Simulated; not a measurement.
# Ni2O: a trial structure relaxed, part 2 of 3

The task: take a trial cell of Ni2O to zero force and stress, then test the end with a random kick.

DFT PBE, scalar-relativistic, plane waves, PAW.

## (4) Relaxation on the finer mesh

The end of the coarse run is made exact in the group found at a tolerance of 0.06 Å and reduced to its primitive cell.

input.yaml

```yaml
crystal:
  lattice:
    - [0.0, 2.5211492079, 2.5211492079]
    - [2.5211492079, 0.0, 2.5211492079]
    - [2.5211492079, 2.5211492079, 0.0]
  atoms:
    - { symbol: Ni, position: [0.25, 0.25, 0.25], spin: 1.13 }
    - { symbol: Ni, position: [0.75, 0.75, 0.75], spin: 1.13 }
    - { symbol: O, position: [0.0, 0.0, 0.0], spin: 0.38 }
basis:
  ecutwfc: 420
kpoints:
  mp_grid: { grid: [16, 16, 16] }
hamiltonian:
  xc: pbe
scf:
  occupations: { method: gaussian, width: 0.1 }
output:
  forces: true
  stress: true
  eigenvalues: true
  populations: true
  write_density: true
  write_potential: true
  elf: true
  volumetric_format: npy
magnetization:
  spin_polarized: true
relax:
  adjacent_minimum: "off"
  f_tol: 0.01
  max_steps: 80
  cell: { stress_tol: 0.05 }
```

The run is started by

```console
> dft run input.yaml --threads 1 --pin off --max-ram 2560MiB --backend cpu --events-out ev --progress --plain --runs-dir out
```

The log of the run:

```text
Warning: RAYON_NUM_THREADS=1 ignored (pool sized by the plan → 1); use --threads N
Engine: dft, aarch64-unknown-linux-gnu
Pseudopotentials: kind: paw
Pseudopotential: Ni, paw, valence charge 18, recommended cutoff 420 eV (normal), Ni.paw
Pseudopotential: O, paw, valence charge 6, recommended cutoff 420 eV (normal), O.paw
Functional definition: PBE
  parameter kappa = 0.804
  parameter beta = 0.06672455060314922
  exchange = pbe_x(kappa = kappa, mu = beta*pi^2/3)
  correlation = pbe_c(beta = beta)
Crystal: 3 atoms, lattice volume = 32.050 Å³
Basis set: ecut = 420 eV, 609 PW (Γ), exchange–correlation on 48×48×48 points (8 copies of the dense FFT grid, shifted against one another)
Bands: 27, of which v1, the nominal top of the filled ones, is band 21 counted from 1 (20 counted from 0)
Symmetry: 48 space group operations
Space group: Fm-3m (ITA 225), of the structure as read, at distance tolerance 3.2e-5 Å
Magnetic group: BNS 225.116 (UNI 1618), of the structure as read, at distance tolerance 3.2e-5 Å
k-points: 145 of 4096
Non-local potential: Ni, projectors of the file, l = 0: 3, l = 1: 2, l = 2: 3, l = 3: 1
Non-local potential: O, projectors of the file, l = 0: 2, l = 1: 2, l = 2: 1
PAW form: soft (Blöchl's): semilocal exchange-correlation on the pseudo side does not see the compensation charge
PAW one-centre angular grid: Ni, 590 points (default); XC on 64 Gauss nodes
PAW one-centre angular grid: O, 110 points (default); XC on 64 Gauss nodes
Initial density: superposition of atomic densities (chi_scale 0.1, normalization cell, long waves kept (reshape's long-wave potential 0.00 eV rms))
Starting moments: Σ|m| = 2.64 μB on 3 of 3 sites
Initial wavefunctions: pseudopotential atomic-orbital guess
Functional: x = pbe(κ = 0.804, μ = 0.2195149727645171), c = pbe(β = 0.06672455060314922)
SCF iter   1: F=—  HF=-12241.317531 eV  |F-HF|=—  |Δ(HF+E_count)|=         —  Δρ=1.19e-1 (↑1.17e-1 ↓1.19e-1)  dr2=1.47e1  dr2_m=3.23e-2  M=2.299 μB ∫|m|=2.349 μB  β_m=0.30  ethr=3.10e-3  ⟨swp⟩=4.7  Hψ=27107  notcnv=0
Mixer restart at iter 1: flushing history
preconditioner: auto → Kerker (q_TF=auto, 2.854 Å⁻¹)  [metal: Δε(μ)=0.007 eV  Ē_g=9.366 eV  σ=0.100 eV  W_gap=0.04  n_scr=14 (ndim 8)  ℏωp=33.4 eV  f_vac=0.000  D(μ)=1.07/eV (n_scr^D=8)]
spin=Collinear: Kerker preconditioning applied to the charge; magnetization (m = ρ↑ − ρ↓) channel mixes plain (no charge-response kernel on spin).
SCF iter   2: F=—  HF=-12242.046541 eV  |F-HF|=—  |Δ(HF+E_count)|=   7.29e-1  Δρ=4.95e-2 (↑4.93e-2 ↓4.95e-2)  dr2=3.42e0  dr2_m=2.97e-2  M=2.409 μB ∫|m|=2.464 μB  β_m=0.40  ethr=3.10e-3  ⟨swp⟩=3.4  Hψ=18094  notcnv=0  defer=260
SCF iter   3: F=—  HF=-12242.818615 eV  |F-HF|=—  |Δ(HF+E_count)|=   7.72e-1  Δρ=2.59e-2 (↑2.59e-2 ↓2.41e-2)  dr2=8.23e-1  dr2_m=9.95e-3  M=2.378 μB ∫|m|=2.475 μB  β_m=0.47  ethr=3.10e-3  ⟨swp⟩=2.1  Hψ=14646  notcnv=0  defer=287
SCF iter   4: F=—  HF=-12243.369989 eV  |F-HF|=—  |Δ(HF+E_count)|=   5.51e-1  Δρ=1.55e-2 (↑1.55e-2 ↓1.24e-2)  dr2=1.34e-1  dr2_m=1.57e-3  M=2.369 μB ∫|m|=2.503 μB  β_m=0.73  ethr=1.96e-3  ⟨swp⟩=2.0  Hψ=11635  notcnv=0  defer=292
SCF iter   5: F=—  HF=-12243.582172 eV  |F-HF|=—  |Δ(HF+E_count)|=         —  Δρ=4.79e-3 (↑3.84e-3 ↓4.79e-3)  dr2=1.54e-2  dr2_m=1.34e-3  M=2.371 μB ∫|m|=2.524 μB  β_m=0.73  ethr=3.20e-4  ⟨swp⟩=2.0  Hψ=15279  notcnv=0  defer=296
Mixer restart at iter 5: flushing history
SCF iter   6: F=—  HF=-12243.597605 eV  |F-HF|=—  |Δ(HF+E_count)|=   1.54e-2  Δρ=2.87e-3 (↑1.82e-3 ↓2.87e-3)  dr2=6.37e-3  dr2_m=4.64e-4  M=2.370 μB ∫|m|=2.530 μB  β_m=0.87  ethr=3.67e-5  ⟨swp⟩=2.0  Hψ=12816  notcnv=0  defer=286
SCF iter   7: F=—  HF=-12243.597959 eV  |F-HF|=—  |Δ(HF+E_count)|=   3.54e-4  Δρ=7.34e-4 (↑7.34e-4 ↓7.22e-4)  dr2=5.75e-4  dr2_m=2.28e-6  M=2.370 μB ∫|m|=2.534 μB  β_m=0.93  ethr=1.52e-5  ⟨swp⟩=2.0  Hψ=11733  notcnv=0  defer=286
SCF iter   8: F=—  HF=-12243.598415 eV  |F-HF|=—  |Δ(HF+E_count)|=   4.55e-4  Δρ=1.30e-3 (↑6.78e-4 ↓1.30e-3)  dr2=8.50e-4  dr2_m=3.43e-5  M=2.364 μB ∫|m|=2.530 μB  β_m=0.93  ethr=1.37e-6  ⟨swp⟩=2.0  Hψ=12401  notcnv=0  defer=286
SCF iter   9: F=—  HF=-12243.598271 eV  |F-HF|=—  |Δ(HF+E_count)|=   1.43e-4  Δρ=3.06e-4 (↑3.06e-4 ↓2.50e-4)  dr2=7.93e-5  dr2_m=1.18e-6  M=2.368 μB ∫|m|=2.533 μB  β_m=0.97  ethr=1.37e-6  ⟨swp⟩=2.4  Hψ=12030  notcnv=0  defer=286
SCF iter  10: F=—  HF=-12243.598293 eV  |F-HF|=—  |Δ(HF+E_count)|=   2.24e-5  Δρ=2.47e-4 (↑1.05e-4 ↓2.47e-4)  dr2=1.84e-5  dr2_m=2.29e-6  M=2.368 μB ∫|m|=2.533 μB  β_m=0.97  ethr=1.89e-7  ⟨swp⟩=2.4  Hψ=11179  notcnv=0  defer=286
SCF iter  11: F=—  HF=-12243.598291 eV  |F-HF|=—  |Δ(HF+E_count)|=   2.54e-6  Δρ=1.48e-4 (↑7.09e-5 ↓1.48e-4)  dr2=7.52e-6  dr2_m=6.27e-7  M=2.368 μB ∫|m|=2.533 μB  β_m=0.99  ethr=4.39e-8  ⟨swp⟩=2.0  Hψ=9882  notcnv=0  defer=286
SCF iter  12: F=—  HF=-12243.598290 eV  |F-HF|=—  |Δ(HF+E_count)|=   5.14e-7  Δρ=9.61e-6 (↑9.24e-6 ↓9.61e-6)  dr2=8.95e-8  dr2_m=1.84e-9  M=2.368 μB ∫|m|=2.533 μB  β_m=0.99  ethr=1.79e-8  ⟨swp⟩=2.0  Hψ=10409  notcnv=0  defer=286
SCF iter  13: F=-12243.598290 eV  HF=-12243.598290 eV  |F-HF|=1.46e-8  |Δ(HF+E_count)|=   3.36e-8  Δρ=5.86e-6 (↑3.13e-6 ↓5.86e-6)  dr2=2.15e-8  dr2_m=1.54e-9  M=2.368 μB ∫|m|=2.533 μB  ethr=2.13e-10  ⟨swp⟩=10.3  Hψ=52882  notcnv=0
SCF 1 converged in 13 iterations: F = -12243.598290 eV  dr2 = 2.15e-8
relax step   1: F+E_penalty+E_count = -12243.59829046 eV  Δ(F+E_penalty+E_count) = +0.000e0 eV  max|allowed force component| = 8.481e-18 eV/Å  Δτ_max = 0.0000 Å  P = +0.180 GPa  Ω = 32.050 Å³  (13 SCF iters, dr2 threshold 1.00e-7 eV, accepted)
[... 14 lines left out ...]
relax step   2: F+E_penalty+E_count = -12243.59825977 eV  Δ(F+E_penalty+E_count) = +3.069e-5 eV  max|allowed force component| = 4.780e-17 eV/Å  Δτ_max = 0.0000 Å  P = +0.099 GPa  Ω = 32.067 Å³  energy of the carried Pulay correction = -4.585e-5 eV  (7 SCF iters, dr2 threshold 8.10e-8 eV, accepted)
[... 12 lines left out ...]
relax step   3: F+E_penalty+E_count = -12243.59821041 eV  Δ(F+E_penalty+E_count) = +4.936e-5 eV  max|allowed force component| = 6.245e-17 eV/Å  Δτ_max = 0.0000 Å  P = -0.002 GPa  Ω = 32.088 Å³  energy of the carried Pulay correction = -1.016e-4 eV  (8 SCF iters, dr2 threshold 2.44e-8 eV, accepted)
[... 12 lines left out ...]
relax step   4: F+E_penalty+E_count = -12243.59831598 eV  Δ(F+E_penalty+E_count) = -1.056e-4 eV  max|allowed force component| = 6.091e-17 eV/Å  Δτ_max = 0.0000 Å  P = +0.002 GPa  Ω = 32.088 Å³  stress off target by 1.60e-3 GPa  SCF on the basis re-selected at this cell (its energy is not comparable with the rows above)  (8 SCF iters)
basis re-selected at this cell: Δ(F+E_penalty+E_count) = -1.056e-4 eV, ΔP = +0.003 GPa vs the last step (what re-selecting the basis moved, of the pressure what is left beyond the Pulay correction that the steps carried, after the strain that the cell walked since its last selection, with what the two solves' SCF thresholds leave and, on support functions, any second-order correction that the steps lacked; it is no measure of the basis error at this ecutwfc). This SCF's stress stands 1.60e-3 GPa from its target on what of the cell is left free (relax.cell.stress_tol is 5.00e-2 GPa) and its largest allowed force component is 6.09e-17 eV/Å (relax.f_tol is 1.00e-2 eV/Å): within both
SCF converged after 8 iterations
Magnetization: 2.3684 μB (22.1842 up, 19.8158 down)
Absolute magnetization: 2.5353 μB (∫|ρ↑−ρ↓|, with the PAW one-centre terms)
Spin contamination: 0.0166 ħ² per cell (⟨S²⟩ above its minimum at these occupations)
Per-site moments (μB) at R_I (Å): [(1.0378808777241575, 0.9010060298568894), (1.0378808777241575, 0.9010060298568894), (0.3556558159855184, 0.9010060298568894)]
Free energy (F): -12243.598316 eV
Harris-Foulkes:  -12243.598316 eV  (|F-HF|=1.09e-11)
Internal energy: -12243.590264 eV  (E = F + TS)
E sigma→0 (E₀):  -12243.594290 eV
Entropy (-TS):   -0.008052 eV (-2.684 meV/atom)
Fermi energy:    14.415490 eV
--- Per-component energies (eV) ---
  E_band       = -674.744476
  E_kinetic    = 736.681793
  E_local      = -8011.822518  (includes V_loc(G=0)·N_el)
  E_nonlocal   = 1341.983897
  E_hartree    = 3340.210743
  E_xc         = -238.652747
  E_vxc        = -306.580451  (∫ρ·V_xc dr)
  E_paw        = -3433.517519  (= ΣΔE_a)
  E_vpaw       = -1115.431704  (= ΣTr[D̂ρ^β])
  E_aug_tail   = 0.003340  (compensation charges beyond the density's cutoff)
  E_ewald      = -5978.477254
  E_smearing   = -0.008052  (= −TS)
  E_closure    = 0.000000  (closes the sum)
  Σ components = -12243.598316   (vs F -12243.598316, Δ=0.00e0)
--- Forces (eV/Å), atoms counted from 1 ---
  atom   1  Ni    -0.00000000    -0.00000000    -0.00000000
  atom   2  Ni     0.00000000     0.00000000     0.00000000
  atom   3  O     -0.00000000     0.00000000     0.00000000
  max |Σ_I F_I| component: 1.16e-17 eV/Å
--- Stress (GPa, compression-positive) ---
        0.001602      -0.000000      -0.000000
       -0.000000       0.001602      -0.000000
       -0.000000      -0.000000       0.001602
  P = ⅓ Tr σ = 0.0016 GPa (0.016 kbar)
--- Band table (eV; the first three rows and the last of 290) ---
  k-point 0 ↑: bands = ["-89.2532", "-89.2250", "-49.6966", "-49.6966", "-49.6966", "-49.6154", "-49.6154", "-49.6154", "-5.9645", "7.8616", "7.8616", "7.8616", "10.7475", "10.7475", "10.7931", "13.2588", "13.2588", "13.2588", "13.7130", "13.7130", "13.8322", "13.8322", "13.8322", "22.3697", "22.3697", "22.3697", "28.9610"]
[... 3 lines left out ...]
--- Relaxed structure (3 steps of the walk, 3 accepted, 1 SCFs on fresh bases) ---
  F+E_penalty+E_count = -12243.59831598 eV   max|allowed force component| = 6.091e-17 eV/Å   (the final SCF, on the basis selected at the relaxed cell)
  cell:  # Å, volume = 32.0885 Å³
    - [7.434068180806651e-35, 2.5221627824453385, 2.5221627824453385]
    - [2.5221627824453385, 1.1743240232064053e-35, 2.5221627824453385]
    - [2.5221627824453385, 2.5221627824453385, 2.915906261012515e-35]
  atoms:
    - { symbol: Ni, position: [0.25, 0.25, 0.25] }
    - { symbol: Ni, position: [0.75, 0.75, 0.75] }
    - { symbol: O, position: [1.036118632054238e-36, 4.351698254627797e-36, -5.677930103657221e-36] }
--- Löwdin populations: 3 sites ---
  site symbol       q [e]    m [muB]
     0     Ni     17.3970     1.0038
     1     Ni     17.3970     1.0038
     2      O      6.8653     0.4156
  spilling = 0.008112 (of n_electrons = 42.000000)
```

Run time: 54 s. Hardware: 1 thread of Arm Neoverse V2, shared host; peak memory 0.48 GiB.

Step by step:

| step | E - E(step 1) (eV/cell) | largest force component (eV/Å) | pressure (GPa) | volume (Å³) |
| --- | --- | --- | --- | --- |
| 1 | 0.0000 | 0.0000 | 0.18 | 32.05 |
| 2 | 0.0000 | 0.0000 | 0.10 | 32.07 |
| 3 | 0.0001 | 0.0000 | 0.00 | 32.09 |
| 4 | 0.0000 | 0.0000 | 0.00 | 32.09 |

Step 1 is the start. Step 4 repeats the geometry before it on a plane-wave basis chosen anew for that cell, so its energy need not be comparable with the rows above.

Lengths and angles in the start's conventional setting:

|  | before | after | change |
| --- | --- | --- | --- |
| a (Å) | 5.042 | 5.044 | 0.0 % |
| b (Å) | 5.042 | 5.044 | 0.0 % |
| c (Å) | 5.042 | 5.044 | 0.0 % |
| volume (Å³/atom) | 10.68 | 10.70 | +0.1 % |
| shortest distance (Å) | 2.183 | 2.184 | 0.0 % |
| space group (0.01 Å) | Fm-3m | Fm-3m | same |

The run keeps the 48 symmetry operations of the start, so it could not have lowered the symmetry.

Site by site:

| atom | moment in the atom's sphere (μB) | Löwdin electrons |
| --- | --- | --- |
| Ni1 | 1.04 | 17.40 |
| Ni2 | 1.04 | 17.40 |
| O3 | 0.36 | 6.87 |

The Löwdin counts miss 0.34 of the 42 electrons, which the atomic orbitals do not span, so they are no charges.

Axes a, b and c in the maps are those of this run's conventional cell (a, b, c = 5.044, 5.044, 5.044 Å).

Density in a lattice plane of the grid's cell (edges 5.04 and 5.04 Å, at 0.250 of the third edge), which holds Ni.

Ten even steps from ' ' (0.16 e/Å³) to '@' (46.54 e/Å³):
```
                                                
                                                
          ......                  ......        
        ..==**==..              ..==**==..      
        ::##@@##::              ::##@@##::      
        ..==**==..              ..==**==..      
          ......                  ......        
                                                
                                                
                                                
                                                
                                                
          ......                  ......        
        ..==**==..              ..==**==..      
        ::##@@##::              ::##@@##::      
        ..==**==..              ..==**==..      
          ......                  ......        
                                                
                                                
                                                
```
Columns run along the first of these edges and rows up along the second, over one cell in 24 and 20 even steps from the bottom left corner. Atoms in the plane (fractional): Ni at (0.25, 0.25), Ni at (0.75, 0.75), Ni at (0.25, 0.75), Ni at (0.75, 0.25).

ELF in the same plane.

Ten even steps from '0' (0.12) to '9' (0.66):
```
000000000000000000000000
000001110000000001110000
000123432100000123432100
000246764200000246764200
101258985210101258985210
000246764200000246764200
000123432100000123432100
000001110000000001110000
000000000000000000000000
000000100000000000100000
000000000000000000000000
000001110000000001110000
000123432100000123432100
000246764200000246764200
101258985210101258985210
000246764200000246764200
000123432100000123432100
000001110000000001110000
000000000000000000000000
000000100000000000100000
```
Columns run along the first of these edges and rows up along the second, over one cell in 24 and 20 even steps from the bottom left corner. Atoms in the plane (fractional): Ni at (0.25, 0.25), Ni at (0.75, 0.75), Ni at (0.25, 0.75), Ni at (0.75, 0.25).

Both are smooth fields of the valence electrons: close to the nuclei they are not physical.

Spin density (up less down) in a lattice plane of the grid's cell (edges 5.04 and 5.04 Å, at 0.250 of the third edge), which holds Ni.

Ten even steps from ' ' (-0.01 e/Å³) to '@' (3.26 e/Å³):
```
                                                
                                                
          ......                  ......        
        ..==**==..              ..==**==..      
        ::##@@##::              ::##@@##::      
        ..==**==..              ..==**==..      
          ......                  ......        
                                                
                                                
                                                
                                                
                                                
          ......                  ......        
        ..==**==..              ..==**==..      
        ::##@@##::              ::##@@##::      
        ..==**==..              ..==**==..      
          ......                  ......        
                                                
                                                
                                                
```
Columns run along the first of these edges and rows up along the second, over one cell in 24 and 20 even steps from the bottom left corner. Atoms in the plane (fractional): Ni at (0.25, 0.25), Ni at (0.75, 0.75), Ni at (0.25, 0.75), Ni at (0.75, 0.25).

The highest ELF values outside the cores: 0.81 in the shell around O, 0.5 Å from O.

## (5) Reference for the kick test

input.yaml

```yaml
crystal:
  lattice:
    - [0.0, 2.5221627824, 2.5221627824]
    - [2.5221627824, 2.5221627824, 0.0]
    - [-2.5221627824, 5.0443255649, -2.5221627824]
  atoms:
    - { symbol: Ni, position: [0.375, 0.375, 0.875], spin: 1.14 }
    - { symbol: Ni, position: [0.875, 0.875, 0.375], spin: 1.14 }
    - { symbol: Ni, position: [0.125, 0.125, 0.625], spin: 1.14 }
    - { symbol: Ni, position: [0.625, 0.625, 0.125], spin: 1.14 }
    - { symbol: O, position: [0.0, 0.0, 1.0], spin: 0.39 }
    - { symbol: O, position: [0.5, 0.5, 0.5], spin: 0.39 }
basis:
  ecutwfc: 420
kpoints:
  mp_grid: { grid: [8, 8, 8] }
hamiltonian:
  xc: pbe
scf:
  occupations: { method: gaussian, width: 0.2 }
  lower_state_search: "off"
output:
  forces: true
  stress: true
  eigenvalues: true
  populations: true
magnetization:
  spin_polarized: true
```

The run is started by

```console
> dft run input.yaml --threads 1 --pin off --max-ram 2560MiB --backend cpu --events-out ev --progress --plain --runs-dir out
```

The log of the run:

```text
[... 46 lines left out ...]
SCF 1 converged in 16 iterations: F = -24487.220288 eV  dr2 = 8.06e-8
SCF converged after 16 iterations
Magnetization: 4.7166 μB (44.3583 up, 39.6417 down)
Absolute magnetization: 5.0516 μB (∫|ρ↑−ρ↓|, with the PAW one-centre terms)
Spin contamination: 0.0347 ħ² per cell (⟨S²⟩ above its minimum at these occupations)
Per-site moments (μB) at R_I (Å): [(1.0385655632284851, 0.9010060298416852), (1.0385655632284854, 0.901006029841685), (1.0385655632284854, 0.9010060298416852), (1.0385655632284856, 0.9010060298416852), (0.3447806913596019, 0.9010060298416852), (0.34478069135960177, 0.901006029841685)]
Free energy (F): -24487.220288 eV
Harris-Foulkes:  -24487.220289 eV  (|F-HF|=7.98e-8)
Internal energy: -24487.136128 eV  (E = F + TS)
E sigma→0 (E₀):  -24487.178208 eV
Entropy (-TS):   -0.084161 eV (-14.027 meV/atom)
Fermi energy:    14.411071 eV
--- Per-component energies (eV) ---
  E_band       = -1349.654756
  E_kinetic    = 1473.335231
  E_local      = -16023.350631  (includes V_loc(G=0)·N_el)
  E_nonlocal   = 2683.916579
  E_hartree    = 6680.145927
  E_xc         = -477.296327
  E_vxc        = -613.149119  (∫ρ·V_xc dr)
  E_paw        = -6866.939072  (= ΣΔE_a)
  E_vpaw       = -2230.671902  (= ΣTr[D̂ρ^β])
  E_aug_tail   = 0.006674  (compensation charges beyond the density's cutoff)
  E_ewald      = -11956.954508
  E_smearing   = -0.084161  (= −TS)
  E_closure    = -0.000000  (closes the sum)
  Σ components = -24487.220288   (vs F -24487.220288, Δ=0.00e0)
--- Forces (eV/Å), atoms counted from 1 ---
  atom   1  Ni    -0.00298534     0.00298534    -0.00298534
  atom   2  Ni    -0.00298534     0.00298534    -0.00298534
  atom   3  Ni     0.00298534    -0.00298534     0.00298534
  atom   4  Ni     0.00298534    -0.00298534     0.00298534
  atom   5  O     -0.00000000     0.00000000    -0.00000000
  atom   6  O      0.00000000     0.00000000     0.00000000
  max |Σ_I F_I| component: 1.08e-17 eV/Å
--- Stress (GPa, compression-positive) ---
        0.128067      -0.019728       0.019728
       -0.019728       0.128067      -0.019728
        0.019728      -0.019728       0.128067
  P = ⅓ Tr σ = 0.1281 GPa (1.281 kbar)
--- Band table (eV; the first three rows and the last of 130) ---
  k-point 0 ↑: bands = ["-89.2606", "-89.2464", "-89.2464", "-89.2324", "-49.7038", "-49.7038", "-49.7036", "-49.6662", "-49.6653", "-49.6640", "-49.6640", "-49.6636", "-49.6636", "-49.6227", "-49.6227", "-49.6224", "-5.9408", "-5.5882", "6.6800", "7.8732", "7.8737", "7.8737", "8.1764", "8.1764", "10.7495", "10.7495", "10.7979", "11.8085", "11.8085", "11.9845", "12.2296", "12.2296", "12.4290", "12.4290", "12.8363", "13.2463", "13.2463", "13.2463", "13.7153", "13.7153", "13.8341", "13.8346", "13.8346", "14.0344", "14.0344", "15.2183", "17.7824", "22.3691", "22.3694", "22.3694", "23.5445", "23.5445", "26.8519", "28.2195"]
  k-point 1 ↑: bands = ["-89.2603", "-89.2491", "-89.2436", "-89.2326", "-49.7031", "-49.7031", "-49.7029", "-49.6736", "-49.6717", "-49.6717", "-49.6577", "-49.6559", "-49.6559", "-49.6235", "-49.6235", "-49.6233", "-5.9277", "-5.6019", "6.7006", "7.7754", "7.8846", "7.8846", "8.1643", "8.1643", "10.7699", "10.7699", "10.9721", "11.6798", "11.6798", "12.0123", "12.3678", "12.3678", "12.4608", "12.4608", "12.8809", "13.1589", "13.2135", "13.2135", "13.6715", "13.6715", "13.8457", "13.8457", "13.8644", "14.0293", "14.0293", "15.0333", "17.9479", "22.0886", "22.4453", "22.4453", "23.5410", "23.5410", "26.8864", "28.1203"]
  k-point 2 ↑: bands = ["-89.2595", "-89.2518", "-89.2410", "-89.2334", "-49.7009", "-49.7008", "-49.7008", "-49.6808", "-49.6792", "-49.6792", "-49.6498", "-49.6482", "-49.6482", "-49.6259", "-49.6258", "-49.6258", "-5.8902", "-5.6409", "6.7658", "7.5463", "7.9160", "7.9160", "8.1300", "8.1300", "10.8313", "10.8313", "11.4220", "11.4635", "11.4635", "12.1003", "12.5507", "12.5507", "12.6133", "12.6133", "12.9548", "12.9708", "13.1234", "13.1234", "13.5440", "13.5440", "13.8770", "13.8770", "13.9071", "14.0140", "14.0140", "14.5941", "18.3723", "21.3930", "22.6530", "22.6530", "23.5123", "23.5123", "26.9926", "27.8990"]
  k-point 64 ↓: bands = ["-87.9723", "-87.9703", "-87.9703", "-87.9682", "-48.4829", "-48.4637", "-48.4629", "-48.4612", "-48.4605", "-48.4221", "-48.4221", "-48.3837", "-48.3832", "-48.3818", "-48.3815", "-48.3633", "-4.9676", "-4.9193", "7.3164", "7.3532", "8.1665", "8.2084", "8.7514", "8.8131", "11.6617", "12.0387", "12.3902", "12.4449", "12.6518", "12.7025", "13.1226", "13.4932", "13.5069", "13.5348", "13.5893", "13.7040", "13.7255", "13.7710", "13.8503", "14.1090", "14.6866", "14.8016", "14.8392", "14.8549", "17.0993", "18.0004", "18.5600", "19.3983", "20.1865", "21.6152", "23.0698", "23.2727", "24.5972", "27.4137"]
--- Löwdin populations: 6 sites ---
  site symbol       q [e]    m [muB]
     0     Ni     17.3951     1.0044
     1     Ni     17.3951     1.0044
     2     Ni     17.3951     1.0044
     3     Ni     17.3951     1.0044
     4      O      6.8689     0.4041
     5      O      6.8689     0.4041
  spilling = 0.008118 (of n_electrons = 84.000000)
```

Run time: 38 s. Hardware: 1 thread of Arm Neoverse V2, shared host; peak memory 0.54 GiB.

Per atom:

| atom | moment in the atom's sphere (μB) | Löwdin electrons |
| --- | --- | --- |
| Ni1 | 1.04 | 17.39 |
| Ni2 | 1.04 | 17.39 |
| Ni3 | 1.04 | 17.39 |
| Ni4 | 1.04 | 17.39 |
| O5 | 0.34 | 6.87 |
| O6 | 0.34 | 6.87 |

The Löwdin counts miss 0.68 of the 84 electrons, which the atomic orbitals do not span, so they are no charges.

The cell holds 6 atoms, 2 times the relaxed one.

(Continued in part 3 of 3.)
